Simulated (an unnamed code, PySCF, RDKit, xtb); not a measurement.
# Solving CHS2Si+, step by step, part 2 of 2

Task: start from the formula CHS2Si+ (charge +1), draw up candidate structures, narrow them down in stages, and characterise the one that lies lowest at 298.15 K.

xtb, the unnamed code and PySCF; isolated molecules.

## Step 11: The ranking

Energies in kcal/mol from c862a; G adds the thermal terms to the CCSD(T)/def2-TZVP energy. The columns left of the relaxed level are at the tight-binding geometries.

```csv
label,SMILES,spin,GFN2-xTB,HF/STO-3G,r2SCAN-D4/def2-SVP,B3LYP-D3(BJ)/def2-SVP,HF/def2-TZVP,MP2/def2-TZVP,CCSD(T)/def2-TZVP,G,share at equilibrium,T1
c862a,[CH]1[S][Si][S]1 ‡,singlet,0.0,0.0,0.0,0.0,0.0,0.0,0.0,0.0,100.0 %,0.024
c479a,[SH][C]1[Si][S]1 ‡,singlet,18.3,11.7,2.5,5.2,6.8,8.0,8.5,7.3,< 0.1 %,0.021
c415a,S=[SiH]C#[S+],singlet,10.9,53.4,15.2,19.1,20.8,15.2,18.4,15.8,< 0.1 %,0.022
```

‡ marks the bonded skeleton alone, with all bonds drawn single: no Lewis structure was assigned that passes a check against the bond lengths.

Lowest found: c862a, `[CH]1[S][Si][S]1` ‡, a singlet of point group Cs. Bond lengths: C1–S2 1.701 Å, C1–S3 1.701 Å, S2–Si4 2.288 Å, S3–Si4 2.288 Å, C1–H5 1.102 Å. Angles: C1–S2–Si4 75.8°, S2–C1–S3 119.8°, C1–S3–Si4 75.8°, S2–Si4–S3 80.1°, S2–C1–H5 120.0°, S3–C1–H5 120.0°.

```xyz
5

C    -2.0141    0.2139   -0.6356
S    -2.8149    0.2383    0.8653
S    -1.9526    1.6255   -1.5835
Si   -2.1228    2.3980    0.5633
H    -1.4562   -0.6838   -0.9477
```

‡ marks the bonded skeleton alone, with all bonds drawn single: no Lewis structure was assigned that passes a check against the bond lengths.

## Step 12: Density, orbitals and dipole (PBE0/def2-TZVPD)

Contents of input.yaml:

```yaml
crystal:
  periodic: [false, false, false]
  atoms:
    - {symbol: C, position_ang: [-2.014076, 0.213852, -0.635615]}
    - {symbol: S, position_ang: [-2.814930, 0.238341, 0.865319]}
    - {symbol: S, position_ang: [-1.952570, 1.625452, -1.583479]}
    - {symbol: Si, position_ang: [-2.122847, 2.398019, 0.563282]}
    - {symbol: H, position_ang: [-1.456189, -0.683800, -0.947654]}
basis:
  gaussian:
    orbitals: def2-TZVPD
total_charge: 1
hamiltonian:
  xc: {name: PBE0}
output: {forces: true, orbitals: {seedname: orbitals}}
```

On the command line:

```sh
$ dft run input.yaml --threads 1 --pin off --max-ram 2610MiB --events-out events.jsonl --progress --plain --runs-dir runs
```

Log (excerpt; [...] marks lines left out):

```text
Warning: RAYON_NUM_THREADS=1 ignored (pool sized by the plan → 1); use --threads N
Functional definition: PBE0
  name "PBE0"
[...]
1151 factors; their error is unknown
[...]
mean field -30582.66809911 eV, -1123.8923229653 hartree, gradient 3.7e-5 eV, S^2 0.000000; 0 other end points of the search recorded, 0 dependent functions left out
[...]
reference -30582.66813193 eV, -1123.8923241713 hartree; 26, 26 occupied and 155, 155 virtual orbitals, 1151 factors
Total energy: -30582.66813193 eV, -1123.8923241713 hartree
Atom 0 at    -2.014076     0.213852    -0.635615 Å, force    -0.043436     0.250335     0.125894 eV/Å
Atom 1 at    -2.814930     0.238341     0.865319 Å, force     0.341263     0.435249    -0.530438 eV/Å
Atom 2 at    -1.952570     1.625452    -1.583479 Å, force    -0.096137    -0.268439     0.711809 eV/Å
Atom 3 at    -2.122847     2.398019     0.563282 Å, force    -0.055214    -0.722023    -0.428532 eV/Å
Atom 4 at    -1.456189    -0.683800    -0.947654 Å, force    -0.146477     0.304877     0.121267 eV/Å
Dipole moment:     0.062882     0.162260     0.114069 e Å
```

It took 19 s on 1 thread of Intel Xeon at 2.50GHz (Skylake/Cascade Lake), shared host.

## Step 13: Frequencies after a tight-binding relaxation (GFN2-xTB)

Contents of start.xyz:

```xyz
5
c862a
C     -2.014076     0.213852    -0.635615
S     -2.814930     0.238341     0.865319
S     -1.952570     1.625452    -1.583479
Si    -2.122847     2.398019     0.563282
H     -1.456189    -0.683800    -0.947654
```

On the command line:

```sh
$ xtb start.xyz --gfn 2 --ohess tight --chrg 1
```

Log (excerpt; [...] marks lines left out):

```text
* xtb version 6.7.1
[...]
          :  # basis functions                  35          :
[...]
          :  # electrons                        20          :
[...]
          :  Hamiltonian                  GFN2-xTB          :
[...]
          :  net charge                          1          :
          :  unpaired electrons                  0          :
[...]
   *** convergence criteria satisfied after 14 iterations ***
[...]
   *** GEOMETRY OPTIMIZATION CONVERGED AFTER 10 ITERATIONS ***
[...]
   *** convergence criteria satisfied after 3 iterations ***
[...]
         ::                     SUMMARY                     ::
         :::::::::::::::::::::::::::::::::::::::::::::::::::::
         :: total energy             -10.386264781789 Eh    ::
         :: gradient norm              0.000073912710 Eh/a0 ::
         :: HOMO-LUMO gap              1.574540071489 eV    ::
         ::.................................................::
         :: SCC energy               -10.446075205083 Eh    ::
         :: -> isotropic ES            0.104173940404 Eh    ::
         :: -> anisotropic ES         -0.000837505138 Eh    ::
         :: -> anisotropic XC          0.000976679446 Eh    ::
         :: -> dispersion             -0.004533375447 Eh    ::
         :: repulsion energy           0.059810423294 Eh    ::
         :: add. restraining           0.000000000000 Eh    ::
         :: total charge               1.000000000000 e     ::
         :::::::::::::::::::::::::::::::::::::::::::::::::::::
[...]
        10        2.0000           -0.5956920             -16.2096 (HOMO)
        11                         -0.5378288             -14.6351 (LUMO)
[...]
     #   Z          covCN         q      C6AA      α(0)
     1   6 C        2.949     0.006    27.889     8.662
     2  16 S        2.039     0.103   136.914    19.694
     3  16 S        2.039     0.103   136.914    19.694
     4  14 Si       1.724     0.649   173.450    27.994
     5   1 H        0.926     0.139     1.466     1.893
[...]
          | TOTAL ENERGY              -10.386264781789 Eh   |
          | TOTAL ENTHALPY            -10.362501647664 Eh   |
          | TOTAL FREE ENERGY         -10.396964349661 Eh   |
          | GRADIENT NORM               0.000073929488 Eh/α |
[...]
```

## Step 14: Electronic excitations (TD-CAM-B3LYP/def2-SVPD)

An in-house driver calls PySCF's response routines at TD-CAM-B3LYP/def2-SVPD; it has no typed input.

Log:

```text
coarse grid: 6584 points
cycle   1  E = -1123.7101280028  dE =  7.923e-01  |g| = 4.818e-01  |ddm| = 2.753e+00
cycle   2  E = -1123.6943503233  dE =  1.578e-02  |g| = 6.197e-01  |ddm| = 1.452e+00
cycle   3  E = -1123.7954313863  dE = -1.011e-01  |g| = 7.520e-02  |ddm| = 7.583e-01
cycle   4  E = -1123.7970138689  dE = -1.582e-03  |g| = 3.745e-02  |ddm| = 1.993e-01
cycle   5  E = -1123.7974783782  dE = -4.645e-04  |g| = 5.769e-03  |ddm| = 6.008e-02
cycle   6  E = -1123.7974934995  dE = -1.512e-05  |g| = 1.699e-03  |ddm| = 1.487e-02
cycle   7  E = -1123.7974956996  dE = -2.200e-06  |g| = 5.104e-04  |ddm| = 5.924e-03
final grid: 52000 points
cycle   8  E = -1123.9136099516  dE = -5.007e-06  |g| = 9.784e-04  |ddm| = 1.460e-02
cycle   9  E = -1123.9136098857  dE =  6.584e-08  |g| = 1.208e-03  |ddm| = 2.448e-03
cycle  10  E = -1123.9136102712  dE = -3.855e-07  |g| = 1.484e-04  |ddm| = 1.344e-03
cycle  11  E = -1123.9136102846  dE = -1.346e-08  |g| = 6.782e-05  |ddm| = 3.552e-04
cycle  12  E = -1123.9136102885  dE = -3.898e-09  |g| = 2.279e-05  |ddm| = 2.132e-04
cycle  13  E = -1123.9136102895  dE = -9.600e-10  |g| = 1.039e-05  |ddm| = 1.092e-04
converged SCF energy = -1123.9136102895

Static polarisability (au): isotropic 68.132, principal 47.678 75.248 81.471

Singlet excitations
state   eV       nm        f      main configurations
  1   2.9063    426.6   0.00718   H->L 0.98
  2   3.1277    396.4   0.00676   H-1->L 0.98
  3   4.0837    303.6   0.01456   H-1->L+1 0.96
  4   4.0960    302.7   0.01052   H->L+1 0.73, H-2->L 0.20
  5   4.6739    265.3   0.01788   H-2->L 0.75, H->L+1 0.15
  6   5.2401    236.6   0.00263   H->L+2 0.95
  7   5.4348    228.1   0.00444   H-2->L+1 0.78, H-1->L+3 0.15
  8   5.6272    220.3   0.00932   H->L+3 0.90

Triplet excitations (Tamm-Dancoff, eV): 2.2542 2.4225 3.3457
```

The roots found:

```csv
excited state,energy (eV),strength
1,2.906,0.0072
2,3.128,0.0068
3,4.084,0.0146
4,4.096,0.0105
5,4.674,0.0179
6,5.240,0.0026
7,5.435,0.0044
8,5.627,0.0093
```

## Step 15: NMR shieldings (GIAO PBE0/pcSseg-1)

An in-house driver calls PySCF's response routines at GIAO PBE0/pcSseg-1; it has no typed input.

Log:

```text
coarse grid: 6584 points
cycle   1  E = -1123.6969123575  dE =  7.863e-01  |g| = 3.806e-01  |ddm| = 2.495e+00
cycle   2  E = -1123.6543401170  dE =  4.257e-02  |g| = 5.751e-01  |ddm| = 1.290e+00
cycle   3  E = -1123.7488400921  dE = -9.450e-02  |g| = 7.443e-02  |ddm| = 6.253e-01
cycle   4  E = -1123.7497426708  dE = -9.026e-04  |g| = 4.359e-02  |ddm| = 1.263e-01
cycle   5  E = -1123.7503070267  dE = -5.644e-04  |g| = 9.316e-03  |ddm| = 5.308e-02
cycle   6  E = -1123.7503324900  dE = -2.546e-05  |g| = 1.733e-03  |ddm| = 1.317e-02
cycle   7  E = -1123.7503335475  dE = -1.058e-06  |g| = 3.295e-04  |ddm| = 3.000e-03
final grid: 52000 points
cycle   8  E = -1123.7782711943  dE = -3.012e-06  |g| = 7.744e-03  |ddm| = 1.902e-02
cycle   9  E = -1123.7782437674  dE =  2.743e-05  |g| = 1.278e-02  |ddm| = 1.828e-02
cycle  10  E = -1123.7782849916  dE = -4.122e-05  |g| = 1.586e-03  |ddm| = 1.180e-02
cycle  11  E = -1123.7782857450  dE = -7.534e-07  |g| = 2.429e-04  |ddm| = 2.004e-03
cycle  12  E = -1123.7782857681  dE = -2.308e-08  |g| = 4.666e-05  |ddm| = 4.065e-04
cycle  13  E = -1123.7782857687  dE = -6.280e-10  |g| = 9.354e-06  |ddm| = 5.846e-05
converged SCF energy = -1123.7782857687

GIAO shielding tensors (ppm)
atom      isotropic    diamagn.    paramagn.     s11        s22        s33       span
  0 C      -71.488     263.217    -334.705   -224.797   -136.494    146.826    371.623
  1 S     -188.905    1054.151   -1243.056   -819.112   -279.919    532.316   1351.428
  2 S     -188.929    1054.099   -1243.027   -819.110   -279.972    532.297   1351.407
  3 Si     114.857     870.876    -756.019   -314.513    146.648    512.437    826.951
  4 H       19.724      30.368     -10.644     15.305     20.069     23.798      8.493
```

Isotropic shieldings (absolute, not shifts):

```csv
atoms,shielding (ppm)
C1,-71.5
S2,-188.9
S3,-188.9
Si4,114.9
H5,19.72
```

## Step 16: One electron fewer at the same geometry (PBE0/def2-TZVPD)

input.yaml: that of step 12 with these lines changed.

```diff
@@ -1 +1,3 @@
+basis:
+  gaussian: {orbitals: def2-TZVPD}
 crystal:
@@ -8,8 +10,4 @@
     - {symbol: H, position_ang: [-1.456189, -0.683800, -0.947654]}
-basis:
-  gaussian:
-    orbitals: def2-TZVPD
-total_charge: 1
-hamiltonian:
-  xc: {name: PBE0}
-output: {forces: true, orbitals: {seedname: orbitals}}
+total_charge: 2
+magnetization: {spin_polarized: true, initial_magnetization: 1}
+hamiltonian: {xc: {name: PBE0}}
```

On the command line:

```sh
$ dft run input.yaml --threads 1 --pin off --max-ram 2610MiB --events-out events.jsonl --progress --plain --runs-dir runs
```

Log:

```text
Warning: RAYON_NUM_THREADS=1 ignored (pool sized by the plan → 1); use --threads N
[... 2 set-up lines as earlier in the session ...]
  parameter a = 0.25
  parameter kappa = 0.804
  parameter beta = 0.06672455060314922
  exchange = (1 - a)*pbe_x(kappa = kappa, mu = beta*pi^2/3) + a*exact_x
  correlation = pbe_c(beta = beta)
1151 factors; their error is unknown
mean field evaluation 1: about -30539.8585 eV, gradient 6.9e1 eV
mean field evaluation 2: about -30347.9149 eV, gradient 1.6e2 eV
mean field evaluation 4: about -30560.7477 eV, gradient 3.1e1 eV
mean field evaluation 8: about -30567.2398 eV, gradient 2.1e-1 eV
mean field evaluation 16: about -30567.2978 eV, gradient 2.4e-3 eV
mean field evaluation 32: about -30567.4271 eV, gradient 1.3e-2 eV
mean field -30567.42717060 eV, -1123.3322291732 hartree, gradient 8.9e-6 eV, S^2 0.796453; 4 other end points of the search recorded, 0 dependent functions left out
reference -30567.42719867 eV, -1123.3322302048 hartree; 26, 25 occupied and 155, 156 virtual orbitals, 1151 factors
Total energy: -30567.42719867 eV, -1123.3322302048 hartree
```

Wall time 99 s (1 thread of Intel Xeon at 2.50GHz (Skylake/Cascade Lake), shared host); peak memory 0.76 GiB.

Difference from the parent: 15.24 eV.

## Step 17: One electron more at the same geometry (PBE0/def2-TZVPD)

input.yaml: that of step 16 with these lines changed.

```diff
@@ -1,3 +1 @@
-basis:
-  gaussian: {orbitals: def2-TZVPD}
 crystal:
@@ -10,4 +8,6 @@
     - {symbol: H, position_ang: [-1.456189, -0.683800, -0.947654]}
-total_charge: 2
+basis:
+  gaussian: {orbitals: def2-TZVPD}
 magnetization: {spin_polarized: true, initial_magnetization: 1}
 hamiltonian: {xc: {name: PBE0}}
+scf: {lower_state_search: "off"}
```

On the command line:

```sh
$ dft run input.yaml --threads 1 --pin off --max-ram 2610MiB --events-out events.jsonl --progress --plain --runs-dir runs
```

Log (excerpt; [...] marks lines left out):

```text
Warning: RAYON_NUM_THREADS=1 ignored (pool sized by the plan → 1); use --threads N
[... 2 set-up lines as earlier in the session ...]
[...]
1151 factors; their error is unknown
[...]
mean field -30589.69136453 eV, -1124.1504232090 hartree, gradient 7.4e-6 eV, S^2 0.777466; 0 other end points of the search recorded, 0 dependent functions left out
reference -30589.69140641 eV, -1124.1504247479 hartree; 27, 26 occupied and 154, 155 virtual orbitals, 1151 factors
Total energy: -30589.69140641 eV, -1124.1504247479 hartree
Checks for a lower state left out: stability, starts, cluster_reference, orbital_swaps, neighbouring_geometries, increment
```

Run time: 17 s. Hardware: 1 thread of Intel Xeon at 2.50GHz (Skylake/Cascade Lake), shared host.

Parent less the species with the added electron: 7.02 eV.

## Step 18: The triplet at the same geometry (PBE0/def2-TZVPD)

input.yaml: that of step 17 with these lines changed.

```diff
@@ -10,4 +10,4 @@
   gaussian: {orbitals: def2-TZVPD}
-magnetization: {spin_polarized: true, initial_magnetization: 1}
+total_charge: 1
+magnetization: {spin_polarized: true, initial_magnetization: 2}
 hamiltonian: {xc: {name: PBE0}}
-scf: {lower_state_search: "off"}
```

On the command line:

```sh
$ dft run input.yaml --threads 1 --pin off --max-ram 2610MiB --events-out events.jsonl --progress --plain --runs-dir runs
```

Log (excerpt; [...] marks lines left out):

```text
Warning: RAYON_NUM_THREADS=1 ignored (pool sized by the plan → 1); use --threads N
[... 7 set-up lines as earlier in the session ...]
1151 factors; their error is unknown
mean field evaluation 1: about -30565.0745 eV, gradient 5.2e1 eV
mean field evaluation 2: about -30481.1783 eV, gradient 1.2e2 eV
mean field evaluation 4: about -30573.2541 eV, gradient 3.1e1 eV
mean field evaluation 8: about -30580.4080 eV, gradient 1.1e0 eV
mean field evaluation 16: about -30580.5004 eV, gradient 2.8e-2 eV
mean field evaluation 32: about -30580.3222 eV, gradient 1.1e0 eV
mean field -30580.50039710 eV, -1123.8126613857 hartree, gradient 1.6e-5 eV, S^2 2.021021; 4 other end points of the search recorded, 0 dependent functions left out
reference -30580.50042969 eV, -1123.8126625836 hartree; 27, 25 occupied and 154, 156 virtual orbitals, 1151 factors
Total energy: -30580.50042969 eV, -1123.8126625836 hartree
```

It took 46 s on 1 thread of Intel Xeon at 2.50GHz (Skylake/Cascade Lake), shared host.

It lies 2.17 eV above the singlet.

## Step 19: Stability of the closed-shell solution (PBE0/def2-SVP)

Contents of calc.py:

```python
from pyscf import gto, dft

mol = gto.Mole()
mol.atom = '''
C       -2.014076       0.213852      -0.635615
S       -2.814930       0.238341       0.865319
S       -1.952570       1.625452      -1.583479
Si      -2.122847       2.398019       0.563282
H       -1.456189      -0.683800      -0.947654
'''
mol.basis = 'def2-svp'
mol.max_memory = 1860
mol.charge = 1
mol.verbose = 3
mol.build()

mf = dft.RKS(mol, xc='pbe0')
mf = mf.density_fit(auxbasis='def2-universal-jkfit')
mf.max_cycle = 100
mf.grids.level = 3
mf.kernel()
if not mf.converged:
    mf = mf.newton().run(mf.mo_coeff, mf.mo_occ)

e_final = mf.e_tot
print(f'total energy: {e_final:.8f} hartree')
mo_i, mo_e, stable_i, stable_e = mf.stability(internal=True, external=True, return_status=True)
print('stable: internal', stable_i, 'external', stable_e)
```

On the command line:

```sh
$ OMP_NUM_THREADS=1 python calc.py
```

Log:

```text
converged SCF energy = -1123.46453617658
total energy: -1123.46453618 hartree
<class 'pyscf.df.df_jk.DFRKS'> wavefunction is stable in the internal stability analysis
<class 'pyscf.df.df_jk.DFRKS'> wavefunction is stable in the real -> complex stability analysis
<class 'pyscf.df.df_jk.DFRKS'> wavefunction is stable in the RHF/RKS -> UHF/UKS stability analysis
stable: internal True external True
```

## Step 20: Summary of results

The summary covers parts 1 to 2.

| quantity | value |
| --- | --- |
| lowest structure found | [CH]1[S][Si][S]1 ‡, singlet, Cs |
| next finalist | [SH][C]1[Si][S]1 ‡, singlet, 7.3 kcal/mol higher in G |
| share at equilibrium, among the finalists | 100.0 % |
| funnel | 66 starts, 35 minima at GFN2-xTB, 15 screening runs, 4 relaxed, 3 ranked |
| harmonic wavenumbers, lowest and highest (B3LYP-D3(BJ)/def2-SVP) | 196 and 3138 cm⁻¹ |
| rotational constants, same geometry | 0.2017, 0.1188, 0.07682 cm⁻¹ |
| HOMO energy (PBE0/def2-TZVPD) | -13.17 eV |
| LUMO energy (PBE0/def2-TZVPD) | -8.87 eV |
| HOMO–LUMO gap (PBE0/def2-TZVPD) | 4.30 eV |
| lowest excitation (TD-CAM-B3LYP/def2-SVPD) | 2.91 eV (f = 0.007) |
| strongest of the states computed, same level | 4.67 eV (f = 0.018) |
| lowest triplet excitation, same level, Tamm-Dancoff | 2.25 eV |
| vertical ionisation energy | 15.24 eV |
| vertical recombination energy (electron added) | 7.02 eV |
| vertical triplet less singlet | +2.17 eV |

**Reading.** `[CH]1[S][Si][S]1` ‡ comes out lowest. The margin of 7.3 kcal/mol over the next finalist is beyond the usual error of the last level; it says nothing of structures that weren't ranked. GFN2-xTB, HF/STO-3G, r2SCAN-D4/def2-SVP, B3LYP-D3(BJ)/def2-SVP, HF/def2-TZVP and MP2/def2-TZVP already put its bonding pattern lowest among the structures in one piece. A large T1 diagnostic among the finalists warns that one reference determinant may not suffice. It concerns: the winner; the finalist [SH][C]1[Si][S]1 ‡ (singlet); the finalist S=[SiH]C#[S+] (singlet). One minimum inside the window was never screened. Lowest found is not proven lowest: the search is finite, and each finalist counts with one conformer.

‡ marks the bonded skeleton alone, with all bonds drawn single: no Lewis structure was assigned that passes a check against the bond lengths.
